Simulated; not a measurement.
# Ta2C (P-3m1): further runs, part 2 of 2

### 3 Relaxation of cell and atoms, LDA+U

input.yaml

```yaml
crystal:
  lattice:
    - [3.1059, 0.0, 0.0]
    - [-1.55295, 2.6897883016, 0.0]
    - [0.0, 0.0, 4.9464]
  atoms:
    - { symbol: Ta, position: [0.6666666667, 0.3333333333, 0.74799] }
    - { symbol: Ta, position: [0.3333333333, 0.6666666667, 0.25201] }
    - { symbol: C, position: [0.0, 0.0, 0.0] }
hamiltonian:
  xc: lda
  pseudopotentials: { kind: paw }
  hubbard: { sites: [{ species: Ta, l: d, u_eff: 1.0 }] }
kpoints:
  mp_grid: { grid: [10, 10, 6] }
scf:
  occupations: { method: fermi_dirac, width: 0.05 }
output:
  forces: true
  stress: true
  eigenvalues: true
  write_density: true
  write_potential: true
  elf: true
  volumetric_format: npy
relax:
  f_tol: 0.01
  max_steps: 40
  cell: { stress_tol: 0.05 }
```

Potentials or basis: built-in PAW.

The run is started by

```console
> dft run input.yaml --threads 2 --pin off --max-ram 5632MiB --backend cpu --events-out ev --progress --plain --runs-dir out
```

Output:

```text
Warning: RAYON_NUM_THREADS=2 ignored (pool sized by the plan → 2); use --threads N
Ta: projections on atomic orbitals take those of the free atom [Kr 4d10 4f14] 5s2 5p6 5d3 6s2, of charge +0.00 (hamiltonian.pseudopotentials.projection_atoms); the dataset's partial waves leave at most 6.0e-5 of an orbital's norm unspanned inside its sphere
C: projections on atomic orbitals take those of the free atom [He] 2s2 2p2, of charge +0.00 (hamiltonian.pseudopotentials.projection_atoms); the dataset's partial waves leave at most 3.7e-9 of an orbital's norm unspanned inside its sphere
Engine: dft, aarch64-unknown-linux-gnu
Pseudopotentials: kind: paw
Pseudopotential: Ta, paw, valence charge 13, recommended cutoff 420 eV (normal), Ta.paw
Pseudopotential: C, paw, valence charge 4, recommended cutoff 420 eV (normal), C.paw
Functional definition: SPW92
  exchange = slater_x
  correlation = pw_c
Crystal: 3 atoms, lattice volume = 41.323 Å³
Basis set: ecut = 420 eV, 809 PW (Γ)
Bands: 19, of which v1, the nominal top of the filled ones, is band 15 counted from 1 (14 counted from 0)
Symmetry: 12 space group operations
Space group: P-3m1 (ITA 164), of the structure as read, at distance tolerance 3.5e-5 Å
k-points: 72 of 600
Non-local potential: Ta, projectors of the file, l = 0: 3, l = 1: 2, l = 2: 2, l = 3: 1
Non-local potential: C, projectors of the file, l = 0: 2, l = 1: 2, l = 2: 1
PAW form: soft (Blöchl's): semilocal exchange-correlation on the pseudo side does not see the compensation charge
PAW frozen core: Ta, regenerated for the run's functional, and the local potential with it (the file was generated under x = pbe(κ = 0.804, μ = 0.2195149727645171), c = pbe(β = 0.06672455060314922))
PAW frozen core: C, regenerated for the run's functional, and the local potential with it (the file was generated under x = pbe(κ = 0.804, μ = 0.2195149727645171), c = pbe(β = 0.06672455060314922))
PAW one-centre angular grid: Ta, 590 points (default); XC on 64 Gauss nodes
PAW one-centre angular grid: C, 110 points (default); XC on 64 Gauss nodes
Initial density: superposition of atomic densities (chi_scale 0.1, normalization cell, long waves of neutral atoms under a Hubbard term (reshape's long-wave potential 0.03 eV rms, cloud 2.46 Å wide))
Initial wavefunctions: pseudopotential atomic-orbital guess
Functional: x = slater, c = lda
SCF iter   1: F=—  HF=-19608.471534 eV  |F-HF|=—  |Δ(HF+E_count)|=         —  Δρ=7.73e-2  dr2=3.12e0  ethr=3.10e-3  ⟨swp⟩=5.7  Hψ=6095  notcnv=0
preconditioner: auto → Kerker (q_TF=auto, 2.586 Å⁻¹)  [metal: Δε(μ)=0.026 eV  Ē_g=7.660 eV  σ=0.050 eV  W_gap=0.13  n_scr=10 (ndim 8)  ℏωp=21.6 eV  f_vac=0.000  D(μ)=1.21/eV (n_scr^D=2)]
SCF iter   2: F=—  HF=-19607.809050 eV  |F-HF|=—  |Δ(HF+E_count)|=   6.62e-1  Δρ=3.01e-2  dr2=3.60e-1  ethr=3.10e-3  ⟨swp⟩=2.2  Hψ=2763  notcnv=0
SCF iter   3: F=—  HF=-19607.765901 eV  |F-HF|=—  |Δ(HF+E_count)|=   4.31e-2  Δρ=1.10e-2  dr2=4.99e-2  ethr=1.20e-3  ⟨swp⟩=2.0  Hψ=2159  notcnv=0
SCF iter   4: F=—  HF=-19607.759139 eV  |F-HF|=—  |Δ(HF+E_count)|=   6.76e-3  Δρ=1.30e-3  dr2=1.53e-3  ethr=1.66e-4  ⟨swp⟩=2.0  Hψ=2000  notcnv=0
SCF iter   5: F=—  HF=-19607.758684 eV  |F-HF|=—  |Δ(HF+E_count)|=   4.54e-4  Δρ=2.83e-4  dr2=9.25e-5  ethr=5.11e-6  ⟨swp⟩=2.0  Hψ=2008  notcnv=0
SCF iter   6: F=—  HF=-19607.758661 eV  |F-HF|=—  |Δ(HF+E_count)|=   2.30e-5  Δρ=7.08e-5  dr2=2.92e-6  ethr=3.08e-7  ⟨swp⟩=2.0  Hψ=1841  notcnv=0
SCF iter   7: F=-19607.758661 eV  HF=-19607.758661 eV  |F-HF|=4.89e-8  |Δ(HF+E_count)|=   6.44e-7  Δρ=1.12e-5  dr2=7.96e-8  ethr=3.33e-10  ⟨swp⟩=8.5  Hψ=10462  notcnv=0
SCF 1 converged in 7 iterations: F = -19607.758661 eV  dr2 = 7.96e-8
relax step   1: F+E_penalty+E_count = -19607.75866076 eV  Δ(F+E_penalty+E_count) = +0.000e0 eV  max|allowed force component| = 8.511e-2 eV/Å  Δτ_max = 0.0000 Å  P = -7.677 GPa  Ω = 41.323 Å³  (7 SCF iters, dr2 threshold 1.00e-7 eV, accepted)
Crystal: 3 atoms, lattice volume = 37.386 Å³
Basis set: ecut = 420 eV, 711 PW (Γ)
Initial density: handed on by an earlier stage of this run
Initial wavefunctions: those handed on with the density
iter 1 solved again at ethr=2.98e-4 eV; its pass at ethr=3.10e-3 eV (dr2=8.95e-2 eV) is discarded
[... 44 lines left out ...]
Initial wavefunctions: pseudopotential atomic-orbital guess (no wavefunctions were taken with the density)
iter 1 solved again at ethr=6.91e-8 eV; its pass at ethr=3.10e-3 eV (dr2=2.07e-5 eV) is discarded
SCF iter   1: F=—  HF=-19607.786668 eV  |F-HF|=—  |Δ(HF+E_count)|=         —  Δρ=9.68e-5  dr2=7.77e-7  ethr=6.91e-8  ⟨swp⟩=3.5  Hψ=10006  notcnv=0
SCF iter   2: F=—  HF=-19607.786668 eV  |F-HF|=—  |Δ(HF+E_count)|=   1.18e-7  Δρ=5.10e-5  dr2=1.90e-7  ethr=2.59e-9  ⟨swp⟩=2.0  Hψ=1690  notcnv=0
SCF iter   3: F=—  HF=-19607.786668 eV  |F-HF|=—  |Δ(HF+E_count)|=   5.53e-8  Δρ=6.20e-6  dr2=1.14e-8  ethr=6.32e-10  ⟨swp⟩=1.9  Hψ=1729  notcnv=0
SCF iter   4: F=—  HF=-19607.786668 eV  |F-HF|=—  |Δ(HF+E_count)|=   1.84e-9  Δρ=1.32e-6  dr2=1.68e-9  ethr=3.82e-11  ⟨swp⟩=2.1  Hψ=1636  notcnv=0
SCF iter   5: F=-19607.786668 eV  HF=-19607.786668 eV  |F-HF|=3.64e-12  |Δ(HF+E_count)|=  4.77e-10  Δρ=1.82e-7  dr2=8.29e-12  ethr=1.00e-12  ⟨swp⟩=5.3  Hψ=7268  notcnv=0
SCF 6 converged in 5 iterations: F = -19607.786668 eV  dr2 = 8.29e-12
relax step   6: F+E_penalty+E_count = -19607.78666820 eV  Δ(F+E_penalty+E_count) = +1.343e-3 eV  max|allowed force component| = 2.180e-3 eV/Å  Δτ_max = 0.0000 Å  P = -0.009 GPa  Ω = 40.172 Å³  stress off target by 3.71e-2 GPa  SCF on the basis re-selected at this cell (its energy is not comparable with the rows above)  (5 SCF iters)
basis re-selected at this cell: Δ(F+E_penalty+E_count) = +1.343e-3 eV, ΔP = -0.047 GPa vs the last step (what re-selecting the basis moved, of the pressure what is left beyond the Pulay correction that the steps carried, after the strain that the cell walked since its last selection, with what the two solves' SCF thresholds leave and, on support functions, any second-order correction that the steps lacked; it is no measure of the basis error at this ecutwfc). This SCF's stress stands 3.71e-2 GPa from its target on what of the cell is left free (relax.cell.stress_tol is 5.00e-2 GPa) and its largest allowed force component is 2.18e-3 eV/Å (relax.f_tol is 1.00e-2 eV/Å): within both
SCF converged after 5 iterations
Free energy (F): -19607.786668 eV
Harris-Foulkes:  -19607.786668 eV  (|F-HF|=3.64e-12)
Internal energy: -19607.779246 eV  (E = F + TS)
E sigma→0 (E₀):  -19607.782957 eV
Entropy (-TS):   -0.007422 eV (-2.474 meV/atom)
Fermi energy:    18.830491 eV
--- Per-component energies (eV) ---
  E_band       = -181.991255
  E_kinetic    = 825.224916
  E_local      = -1165.104380  (includes V_loc(G=0)·N_el)
  E_nonlocal   = 67.921912
  E_hartree    = 401.942201
  E_xc         = -483.826309
  E_vxc        = -470.568767  (∫ρ·V_xc dr)
  E_hubbard    = 2.369114  (on-site DFT+U / exact-exchange correction)
  E_vhub       = 0.808515  (the Hubbard potential's part of the band-sum identity)
  E_paw        = -16389.744563  (= ΣΔE_a)
  E_vpaw       = -244.158139  (= ΣTr[D̂ρ^β])
  E_aug_tail   = 0.000279  (compensation charges beyond the density's cutoff)
  E_ewald      = -2867.143055
  E_core_change = 0.580638  (= ΣΔE_core)
  E_smearing   = -0.007422  (= −TS)
  E_closure    = -0.000000  (closes the sum)
  Σ components = -19607.786668   (vs F -19607.786668, Δ=0.00e0)
--- Forces (eV/Å), atoms counted from 1 ---
  atom   1  Ta    -0.00000000    -0.00000000     0.00218021
  atom   2  Ta     0.00000000     0.00000000    -0.00218021
  atom   3  C      0.00000000    -0.00000000     0.00000000
  max |Σ_I F_I| component: 3.70e-17 eV/Å
--- Stress (GPa, compression-positive) ---
        0.005521       0.000000       0.000000
        0.000000       0.005521       0.000000
        0.000000       0.000000      -0.037137
  P = ⅓ Tr σ = -0.0087 GPa (-0.087 kbar)
--- Band table (eV; the first three rows and the last of 72) ---
  k-point 0: bands = ["-48.9846", "-48.9039", "-16.0409", "-15.2843", "-15.2843", "-15.1608", "-15.1608", "-15.0705", "5.8138", "11.8549", "15.1311", "15.1311", "15.8687", "18.7870", "19.3201", "19.3201", "19.9494", "19.9494", "21.2317"]
  k-point 1: bands = ["-48.9794", "-48.9094", "-15.9803", "-15.2762", "-15.2762", "-15.1690", "-15.1690", "-15.1399", "5.9381", "11.6620", "15.0585", "15.0585", "16.0174", "18.4764", "19.0828", "19.0828", "20.2304", "20.2304", "21.6569"]
  k-point 2: bands = ["-48.9650", "-48.9244", "-15.8125", "-15.3253", "-15.2543", "-15.2543", "-15.1911", "-15.1911", "6.2110", "11.2537", "14.9278", "14.9278", "16.4439", "17.8401", "18.6921", "18.6921", "21.0926", "21.0926", "22.2784"]
  k-point 71: bands = ["-48.8990", "-48.8985", "-15.8704", "-15.8578", "-15.6702", "-15.6432", "-15.2438", "-15.2438", "7.8457", "12.8786", "13.1720", "14.5858", "17.3041", "17.5994", "17.6917", "19.9126", "20.8255", "22.0819", "23.6142"]
Occupation matrices written to <dir>
--- Relaxed structure (5 steps of the walk, 4 accepted, 1 SCFs on fresh bases) ---
  F+E_penalty+E_count = -19607.78666820 eV   max|allowed force component| = 2.180e-3 eV/Å   (the final SCF, on the basis selected at the relaxed cell)
  cell:  # Å, volume = 40.1723 Å³
    - [3.079512134648941, -4.324599310235592e-33, -4.5096753238323965e-18]
    - [-1.5397560673244706, 2.6669357398684275, 3.0209096528686947e-19]
    - [-7.182027116733634e-18, -3.5910135583668e-18, 4.891389911738034]
  atoms:
    - { symbol: Ta, position: [0.6666666666666665, 0.3333333333333333, 0.746838683430863] }
    - { symbol: Ta, position: [0.3333333333333333, 0.6666666666666666, 0.2531613165691369] }
    - { symbol: C, position: [-3.1657476689879815e-35, -1.9392084733703285e-35, -1.1690141489950988e-19] }
```

rho_z.tsv:

```text
# z_ang	rho[e/angstrom^3]
# format = dft-planar-average/11
# lattice	3.079512135	-0.000000000	-0.000000000
# lattice	-1.539756067	2.666935740	0.000000000
# lattice	-0.000000000	-0.000000000	4.891389912
# sites	3
# site	73	1.539756067	0.888978580	3.653079202
# site	73	-0.000000000	1.777957160	1.238310710
# site	6	-0.000000000	-0.000000000	-0.000000000
0.000000	6.039414e-1
0.135872	6.016262e-1
0.271744	5.994240e-1
0.407616	6.209890e-1
0.543488	6.956200e-1
0.679360	8.257788e-1
[... 28 lines left out ...]
4.619646	5.994240e-1
4.755518	6.016262e-1
```

Run time: 14 s. Hardware: 2 threads of Arm Neoverse V2, shared host; peak memory 0.39 GiB.

What came out:

- Free energy: -19607.7867 eV
- Relaxed volume: 13.39 Å³/atom
- Relaxed cell: a = 3.080 Å, b = 3.080 Å, c = 4.891 Å, α = 90.00°, β = 90.00°, γ = 120.00°
- Space group after relaxing (to 0.05 Å): P-3m1 (No. 164)
- Energy gained by relaxing: 9.3 meV/atom
- Ionic steps: 5
- Pressure after relaxing: 0.0 GPa
- Band gap on the k mesh: none (metal or under the smearing width)

Forces in eV/Å, atoms in the order of the input:
```
Ta   0.000  0.000  0.002
Ta   0.000  0.000 -0.002
C    0.000  0.000  0.000
```

Step by step:
```tsv
step	energy change (eV)	largest force (eV/Å)	volume (Å³)
1	0.0000	0.0851	41.32
2	-0.0269	0.1380	40.43
3	-0.0290	0.0223	40.24
4	-0.0294	0.0019	40.17
5	-0.0280	0.0022	40.17
```

Final structure:
```
CELL_PARAMETERS angstrom
3.07951 0.00000 0.00000
-1.53976 2.66694 0.00000
0.00000 0.00000 4.89139
ATOMIC_POSITIONS crystal
Ta 0.66667 0.33333 0.74684
Ta 0.33333 0.66667 0.25316
C 0.00000 0.00000 0.00000
```

Eigenvalues of the final occupation matrices:
```
  site  spin  trace               eigenvalues
site 1     1   1.96  0.35 0.35 0.41 0.43 0.43
site 2     1   1.96  0.35 0.35 0.41 0.43 0.43
```

Caveat: the plane-wave basis is chosen anew once the cell has moved, so the energies of steps on either side of that aren't comparable; U without spin polarisation on a metal has little footing; the PAW data sets come from PBE, with cores solved anew for the run's functional, which leaves a small shift of forces and pressure; the U is typed as a test and isn't derived for this compound.

### 4 Relaxation of cell and atoms, LDA+U

Changes to input.yaml since step 3:

```diff
@@ -12,3 +12,3 @@
   pseudopotentials: { kind: paw }
-  hubbard: { sites: [{ species: Ta, l: d, u_eff: 1.0 }] }
+  hubbard: { sites: [{ species: Ta, l: d, u_eff: 2.0 }] }
 kpoints:
@@ -21,6 +21,2 @@
   eigenvalues: true
-  write_density: true
-  write_potential: true
-  elf: true
-  volumetric_format: npy
 relax:
```

The run is started by

```console
> dft run input.yaml --threads 2 --pin off --max-ram 5632MiB --backend cpu --events-out ev --progress --plain --runs-dir out
```

It took 14 s on 2 threads of Arm Neoverse V2, shared host; peak memory 0.39 GiB.

Results (log left out):

* Free energy: -19605.4203 eV
* Relaxed volume: 13.42 Å³/atom
* Relaxed cell: a = 3.081 Å, b = 3.081 Å, c = 4.895 Å, α = 90.00°, β = 90.00°, γ = 120.00°
* Space group after relaxing (to 0.05 Å): P-3m1 (No. 164)
* Energy gained by relaxing: 8.0 meV/atom
* Ionic steps: 5
* Pressure after relaxing: 0.0 GPa
* Band gap on the k mesh: none (metal or under the smearing width)

Forces on the atoms (eV/Å):
```
Ta   0.000  0.000  0.003
Ta   0.000  0.000 -0.003
C    0.000  0.000  0.000
```

Step by step:
```
step  energy change (eV)  largest force (eV/Å)  volume (Å³)
   1              0.0000                0.0302        41.32
   2             -0.0230                0.1106        40.50
   3             -0.0248                0.0195        40.34
   4             -0.0252                0.0022        40.25
   5             -0.0240                0.0025        40.25
```

Final structure:
```xyz
3
Lattice="3.0815 0.0000 0.0000 -1.5407 2.6686 0.0000 0.0000 0.0000 4.8951" Properties=species:S:1:pos:R:3 pbc="T T T"
Ta    1.5407    0.8895    3.6546
Ta    0.0000    1.7791    1.2405
C     0.0000    0.0000    0.0000
```

Levels at points of the mesh, in eV from the Fermi level:
| k point | band 11 | band 12 | band 13 | band 14 | band 15 | band 16 | band 17 | band 18 | band 19 |
| --- | --- | --- | --- | --- | --- | --- | --- | --- | --- |
| (0.00, 0.00, 0.00) | -3.73 | -3.73 | -3.08 | -0.07 | 0.47 | 0.47 | 1.12 | 1.12 | 2.41 |
| (0.00, 0.00, -0.50) | -4.00 | -4.00 | -1.92 | -1.64 | -0.27 | -0.27 | 2.94 | 2.94 | 3.58 |
| (0.00, -0.50, 0.00) | -4.49 | -4.14 | -3.76 | -1.87 | -0.29 | 3.32 | 3.51 | 4.67 | 5.11 |
| (0.00, -0.50, -0.50) | -4.79 | -3.68 | -2.53 | -1.21 | -1.07 | 1.47 | 1.48 | 4.43 | 4.93 |

Eigenvalues of the final occupation matrices:
```tsv
site	spin	trace	eigenvalues
site 1	1	1.96	0.34 0.34 0.41 0.44 0.44
site 2	1	1.96	0.34 0.34 0.41 0.44 0.44
```

Caveat: the plane-wave basis is chosen anew once the cell has moved, so the energies of steps on either side of that aren't comparable; U without spin polarisation on a metal has little footing; the PAW data sets come from PBE, with cores solved anew for the run's functional, which leaves a small shift of forces and pressure; the U is typed as a test and isn't derived for this compound. LDA usually gives volumes a few per cent too small.

### 5 Overview

```tsv
level	U	hubbard projectors	double counting	gap on the mesh (eV)	pressure (GPa)	relaxed volume (Å³/atom)
LDA	-	-	-	none	0.0	13.36
LDA+U	Ta d U = 1 eV	ortho-atomic (the default)	fll (the default)	none	0.0	13.39
LDA+U	Ta d U = 2 eV	ortho-atomic (the default)	fll (the default)	none	0.0	13.42
```

Alike in all rows: task relaxation of cell and atoms; potentials or basis built-in PAW; no spin polarisation; cell relaxed; k mesh 10 × 10 × 6; cutoff (eV) 420; smearing fermi-dirac 0.05 eV.

Caveats: the plane-wave basis is chosen anew once the cell has moved, so the energies of steps on either side of that aren't comparable; the PAW data sets come from PBE, with cores solved anew for the run's functional, which leaves a small shift of forces and pressure; U without spin polarisation on a metal has little footing (some runs); the U is typed as a test and isn't derived for this compound (some runs).

Total energies depend on the potentials used, so only differences within one code and one set of settings carry meaning.
